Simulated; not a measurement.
**BrF (SMILES FBr) at CCSD(T)/cc-pVTZ**

Aim: the electronic atomisation energy of BrF at CCSD(T)/cc-pVTZ, from 3 runs. 

The results are computed with an electronic-structure code.

38 further runs of the same task are left out: 38 set aside as unsound or not needed.

## 1. Starting point

BrF has 2 atoms, charge 0, and is taken as a singlet. As SMILES, `FBr`. Geometry: relaxed at PBE0-D4/def2-TZVP.

Bond lengths: F1–Br2 1.754 Å.

## 2. The energy at CCSD(T)/cc-pVTZ

File input.yaml:

```yaml
crystal:
  periodic: [false, false, false]
  atoms:
    - {symbol: F, position_ang: [-0.000000, -0.000000, 0.023210]}
    - {symbol: Br, position_ang: [0.000000, 0.000000, 1.776730]}
basis:
  gaussian: {orbitals: cc-pVTZ}
correlation: {method: ccsd_t, frozen_orbitals: {Br: 9, F: 1}}
accuracy: high
scf: {omitted_lower_state_checks: [cluster_reference, increment]}
```

The run is started by

```bash
$ dft run input.yaml --threads 1 --pin off --max-ram 3480MiB --events-out events.jsonl --progress --plain --runs-dir runs
```

The log of the run:

```text
Warning: RAYON_NUM_THREADS=1 ignored (pool sized by the plan → 1); use --threads N
Functional definition: HF
  name "HF"
  exchange = exact_x
  correlation = 0
these checks for a lower state are left out or cut short: cluster_reference, increment
966 factors; integrals over basis functions are off by at most 4.5e-9 eV
mean field evaluation 1: about -72704.3243 eV, gradient 2.1e1 eV
mean field evaluation 2: about -72704.4147 eV, gradient 2.1e1 eV
mean field evaluation 4: about -72705.1529 eV, gradient 2.3e0 eV
mean field evaluation 8: about -72705.1629 eV, gradient 1.0e-1 eV
mean field evaluation 16: about -72705.1629 eV, gradient 2.1e-8 eV
mean field -72705.16294606 eV, -2671.8654569382 hartree, gradient 2.1e-8 eV, S^2 0.000000; 0 other end points of the search recorded, 0 dependent functions left out
10 core orbitals not correlated: weight in the atoms' cores, before any rotation towards them, 1.000 or more for the frozen orbitals, at most 0.000 for the correlated occupied ones
reference -72705.16294606 eV, -2671.8654569382 hartree; 12, 12 occupied and 51, 51 virtual orbitals, 966 factors
second order -13.05119770 eV of doubles, -0.00000000 eV of singles
cycle   1  -12.95393362 eV  change    9.7e-2 eV  update   7.8e-2
cycle   2  -13.26384500 eV  change   -3.1e-1 eV  update   2.6e-2
cycle   3  -13.34273735 eV  change   -7.9e-2 eV  update   1.2e-2
cycle   4  -13.33012582 eV  change    1.3e-2 eV  update   2.7e-3
cycle   5  -13.33107737 eV  change   -9.5e-4 eV  update   1.2e-3
cycle   6  -13.33146379 eV  change   -3.9e-4 eV  update   3.3e-4
cycle   7  -13.33128500 eV  change    1.8e-4 eV  update   1.1e-4
cycle   8  -13.33129549 eV  change   -1.0e-5 eV  update   2.8e-5
cycle   9  -13.33130211 eV  change   -6.6e-6 eV  update   9.3e-6
cycle  10  -13.33129743 eV  change    4.7e-6 eV  update   3.3e-6
cycle  11  -13.33129949 eV  change   -2.1e-6 eV  update   1.4e-6
cycle  12  -13.33130016 eV  change   -6.7e-7 eV  update   4.0e-7
cycle  13  -13.33130032 eV  change   -1.7e-7 eV  update   1.8e-7
cycle  14  -13.33130033 eV  change   -4.7e-9 eV  update   5.1e-8
cycle  15  -13.33130029 eV  change    3.5e-8 eV  update   2.4e-8
cycle  16  -13.33129964 eV  change    6.5e-7 eV  update   1.1e-7
cycle  17  -13.33129972 eV  change   -8.1e-8 eV  update   4.4e-8
cycle  18  -13.33129967 eV  change    5.4e-8 eV  update   1.1e-8
cycle  19  -13.33129967 eV  change    2.7e-9 eV  update   3.7e-9
cycle  20  -13.33129967 eV  change   -1.0e-9 eV  update   1.3e-9
perturbative correction -0.45999637 eV, -0.0169045546 hartree
Total energy: -72718.95424209 eV, -2672.3722777193 hartree
Checks for a lower state left out: cluster_reference, increment
```

It took 3.3 s on 1 thread of Arm Neoverse V2, shared host; peak memory 0.21 GiB.

## 3. The Br atom at the same level

File molecule.yaml:

```yaml
crystal:
  periodic: [false, false, false]
  atoms:
    - {symbol: Br, position_ang: [0.000000, 0.000000, 0.000000]}
basis:
  gaussian:
    orbitals: cc-pVTZ
scf:
  omitted_lower_state_checks: [cluster_reference, increment]
correlation:
  method: ccsd_t
  frozen_orbitals: {Br: 9}
magnetization:
  spin_polarized: true
  initial_magnetization: 1
accuracy: high
```

Run the same way, it converges to -2572.66119 Eh (log not shown).

## 4. The F atom at the same level

File input.yaml:

```yaml
crystal:
  periodic: [false, false, false]
  atoms:
    - symbol: F
      position_ang: [0.000000, 0.000000, 0.000000]
basis:
  gaussian:
    orbitals: cc-pVTZ
scf:
  omitted_lower_state_checks: [cluster_reference, increment]
correlation:
  method: ccsd_t
  frozen_orbitals: {F: 1}
magnetization:
  spin_polarized: true
  initial_magnetization: 1
accuracy: high
total_charge: 0
```

Run the same way, it converges to -99.62036 Eh (log not shown).

## 5. Summary of results

Level: CCSD(T)/cc-pVTZ, 10 core orbitals frozen.

```
                                              quantity           value
                                molecule: total energy  -2672.37228 Eh
molecule: correlation energy (10 core orbitals frozen)      -506.8 mEh
                              molecule: (T) correction      -16.90 mEh
                               molecule: T1 diagnostic           0.010
                                 Br atom: total energy  -2572.66119 Eh
  Br atom: correlation energy (9 core orbitals frozen)      -216.1 mEh
                               Br atom: (T) correction       -6.27 mEh
            Br atom: ⟨S²⟩ of the reference determinant           0.759
                                Br atom: T1 diagnostic           0.005
                                  F atom: total energy    -99.62036 Eh
    F atom: correlation energy (1 core orbital frozen)      -214.8 mEh
                                F atom: (T) correction       -3.59 mEh
             F atom: ⟨S²⟩ of the reference determinant           0.753
                                 F atom: T1 diagnostic           0.005
                         electronic atomisation energy        2.469 eV
```

Taking the molecule apart into free atoms costs 2.47 eV (57 kcal/mol), before zero-point energy and without spin-orbit coupling. The triples (molecule) make up 3.3 % of the correlation energy. The triples (Br atom) make up 2.9 % of the correlation energy. The triples (F atom) make up 1.7 % of the correlation energy.
